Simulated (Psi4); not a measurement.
# CH2FNOSn (SMILES O=C=[N][SnH2][F]) at wB97X-D/def2-TZVP (density fitting, core potential, sweep point 4)

Aim: the vertical electron affinity of CH2FNOSn at wB97X-D/def2-TZVP (density fitting, core potential, sweep point 4), from 2 runs. 

Program for the calculation: Psi4 1.11.

4 further runs of the same task are left out: 4 set aside as unsound or not needed.

### Step 1. Starting point

CH2FNOSn has 7 atoms, charge 0, and is taken as a singlet. SMILES: `O=C=[N][SnH2][F]`. The shape is that of a PBE0-D4/def2-TZVP optimisation. This is one conformer, not always the lowest.

Bond lengths: O1–C2 1.165 Å, C2–N3 1.203 Å, N3–Sn4 2.002 Å, Sn4–F5 1.915 Å, Sn4–H6 1.690 Å, Sn4–H7 1.694 Å. Angles: O1–C2–N3 176.3°, C2–N3–Sn4 138.7°, N3–Sn4–F5 104.6°, N3–Sn4–H6 107.3°, N3–Sn4–H7 109.3°, F5–Sn4–H6 107.1°, F5–Sn4–H7 106.4°, H6–Sn4–H7 120.9°.

### Step 2. The energy at wB97X-D/def2-TZVP (density fitting, core potential, sweep point 4)

File input.dat:

```
memory 1.6 GB

molecule m {
  0 1
  O     -0.221700    -2.869300    -0.931600
  C     -0.121500    -1.906800    -0.283800
  N     -0.020900    -0.958200     0.449400
  Sn     0.157400     1.031600     0.318500
  F     -0.877100     1.510000    -1.220100
  H     -0.618600     1.696100     1.665200
  H      1.763800     1.428500    -0.043200
  units angstrom
  symmetry c1
}

set globals {
  puream true
  scf_type df
  dft_radial_points 50
  dft_spherical_points 194
}

e_tot = energy('wb97x-d/def2-TZVP')
```

Launch:

```bash
psi4 -i input.dat -o output.dat -n 1
```

output.dat:

```text
[...]
    !!!  WARNING: ECP capability is in beta. Please check occupations closely.  !!!
[...]
  Running in c1 symmetry.
[...]
  Nuclear repulsion =  244.264027025863868
[...]
  Multiplicity = 1
[...]
  Nalpha       = 27
  Nbeta        = 27
[...]
    Number of basis functions: 186
[...]
 WARNING: Atomic UHF is not converging! Try casting from a smaller basis or call Rob at CCMST.
   -------------------------
[...]
   @DF-RKS iter   1:  -483.25958369200441   -1.86410e+00   5.26308e-03 DIIS/ADIIS
[...]
   @DF-RKS iter   9:  -483.59344446786088   -9.47302e-08   6.29960e-07 DIIS
[...]
    Orbital Energies [Eh]
    ---------------------
    Doubly Occupied:
       1A    -24.769210     2A    -19.294489     3A    -14.453428
       4A    -10.422887     5A     -5.263408     6A     -3.599423
       7A     -3.597831     8A     -3.594816     9A     -1.259349
      10A     -1.211282    11A     -1.174734    12A     -1.167356
      13A     -1.165999    14A     -1.164640    15A     -1.147135
      16A     -1.027652    17A     -0.683614    18A     -0.602557
      19A     -0.558576    20A     -0.557785    21A     -0.549022
      22A     -0.500916    23A     -0.499202    24A     -0.475779
      25A     -0.445263    26A     -0.396700    27A     -0.385606
[...]
  @DF-RKS Final Energy:  -483.59344446786088
   => Energetics <=
    Nuclear Repulsion Energy =            244.2640270258638679
    One-Electron Energy =               -1232.1471844971849805
    Two-Electron Energy =                 539.3318732482317728
    DFT Exchange-Correlation Energy =     -35.0402810553903166
    Empirical Dispersion Energy =          -0.0018791893811859
    VV10 Nonlocal Energy =                  0.0000000000000000
    Total Energy =                       -483.5934444678608202
[...]
 Multipole Moments:
 ------------------------------------------------------------------------------------
     Multipole            Electronic (a.u.)      Nuclear  (a.u.)        Total (a.u.)
 ------------------------------------------------------------------------------------
 L = 1.  Multiply by 2.5417464519 to convert [e a0] to [Debye]
 Dipole X            :         10.8319691          -10.1364925            0.6954766
 Dipole Y            :         45.0642806          -44.1110157            0.9532649
 Dipole Z            :         19.3694933          -18.3843947            0.9850986
 Magnitude           :                                                    1.5371470
[...]
```

Wall time 14 s (1 thread of Intel Xeon Platinum 8259CL at 2.50GHz (Skylake/Cascade Lake), shared host); peak memory 0.89 GiB.

### Step 3. The doublet anion, same level

File calc.dat:

```
memory 1.6 GB

molecule system {
  -1 2
  O     -0.221700    -2.869300    -0.931600
  C     -0.121500    -1.906800    -0.283800
  N     -0.020900    -0.958200     0.449400
  Sn     0.157400     1.031600     0.318500
  F     -0.877100     1.510000    -1.220100
  H     -0.618600     1.696100     1.665200
  H      1.763800     1.428500    -0.043200
  symmetry c1
}

set globals {
  basis def2-TZVP
  reference uks
  puream true
  scf_type df
  dft_radial_points 50
  dft_spherical_points 194
  maxiter 100
}

e_tot, wfn = energy("wb97x-d", return_wfn=True)
print_variables()
```

Launch:

```bash
psi4 -i calc.dat -o calc.out -n 1
```

calc.out:

```text
[...]
    !!!  WARNING: ECP capability is in beta. Please check occupations closely.  !!!
[...]
  Running in c1 symmetry.
[...]
  Nuclear repulsion =  244.264027025863868
[...]
  Multiplicity = 2
[...]
  Nalpha       = 28
  Nbeta        = 27
[...]
    Number of basis functions: 186
[...]
 WARNING: Atomic UHF is not converging! Try casting from a smaller basis or call Rob at CCMST.
   -------------------------
[...]
   @DF-UKS iter   1:  -483.06963785867930   -1.67415e+00   5.99818e-03 DIIS/ADIIS
[...]
   @DF-UKS iter  21:  -483.56393707881131   -2.68159e-07   5.42924e-07 DIIS
[...]
   @S^2 Observed:                7.515312071E-01
[...]
    Orbital Energies [Eh]
    ---------------------
    Alpha Occupied:
       1A    -24.549083     2A    -19.130684     3A    -14.279928
       4A    -10.247111     5A     -5.039269     6A     -3.375223
       7A     -3.373392     8A     -3.370858     9A     -1.052004
      10A     -1.045677    11A     -0.954592    12A     -0.944898
      13A     -0.943049    14A     -0.941291    15A     -0.927011
      16A     -0.850771    17A     -0.492618    18A     -0.444589
      19A     -0.396866    20A     -0.395559    21A     -0.357587
      22A     -0.300139    23A     -0.295931    24A     -0.272050
      25A     -0.247487    26A     -0.229023    27A     -0.213614
      28A      0.034820
    Alpha Virtual:
[...]
  @DF-UKS Final Energy:  -483.56393707881131
   => Energetics <=
    Nuclear Repulsion Energy =            244.2640270258638679
    One-Electron Energy =               -1242.7523670717578170
    Two-Electron Energy =                 550.0738857693482942
    DFT Exchange-Correlation Energy =     -35.1476036128844669
    Empirical Dispersion Energy =          -0.0018791893811859
    VV10 Nonlocal Energy =                  0.0000000000000000
    Total Energy =                       -483.5639370788113069
[...]
 Multipole Moments:
 ------------------------------------------------------------------------------------
     Multipole            Electronic (a.u.)      Nuclear  (a.u.)        Total (a.u.)
 ------------------------------------------------------------------------------------
 L = 1.  Multiply by 2.5417464519 to convert [e a0] to [Debye]
 Dipole X            :         10.4237255          -10.1364925            0.2872330
 Dipole Y            :         44.4112389          -44.1110157            0.3002232
 Dipole Z            :         18.8223985          -18.3843947            0.4380038
 Magnitude           :                                                    0.6037252
[...]
```

It took 28 s on 1 thread of Intel Xeon Platinum 8259CL at 2.50GHz (Skylake/Cascade Lake), shared host; peak memory 0.89 GiB.

### Step 4. Outcome

Level: wB97X-D/def2-TZVP (density fitting, core potential, sweep point 4).

```
                                         quantity          value
                   singlet CH2FNOSn: total energy  -483.59344 Eh
                  singlet CH2FNOSn: dipole moment         3.91 D
                    singlet CH2FNOSn: HOMO energy      -10.49 eV
                    singlet CH2FNOSn: LUMO energy        0.64 eV
                  singlet CH2FNOSn: HOMO–LUMO gap       11.13 eV
              singlet CH2FNOSn: dispersion energy   -4.93 kJ/mol
                      doublet anion: total energy  -483.56394 Eh
doublet anion: HOMO energy (highest over α and β)        0.95 eV
 doublet anion: LUMO energy (lowest over α and β)        5.58 eV
                 doublet anion: dispersion energy   -4.93 kJ/mol
                              doublet anion: ⟨S²⟩          0.752
vertical electron affinity (to the doublet anion)      -0.803 eV
```

In words: The anion lies 0.80 eV (77.5 kJ/mol) above the neutral: the electron isn't bound at this level, and such a value depends on the basis. Without diffuse functions anions come out too high. The HOMO (doublet anion) lies at positive energy, 0.95 eV; only total energies tell whether the electron is bound.
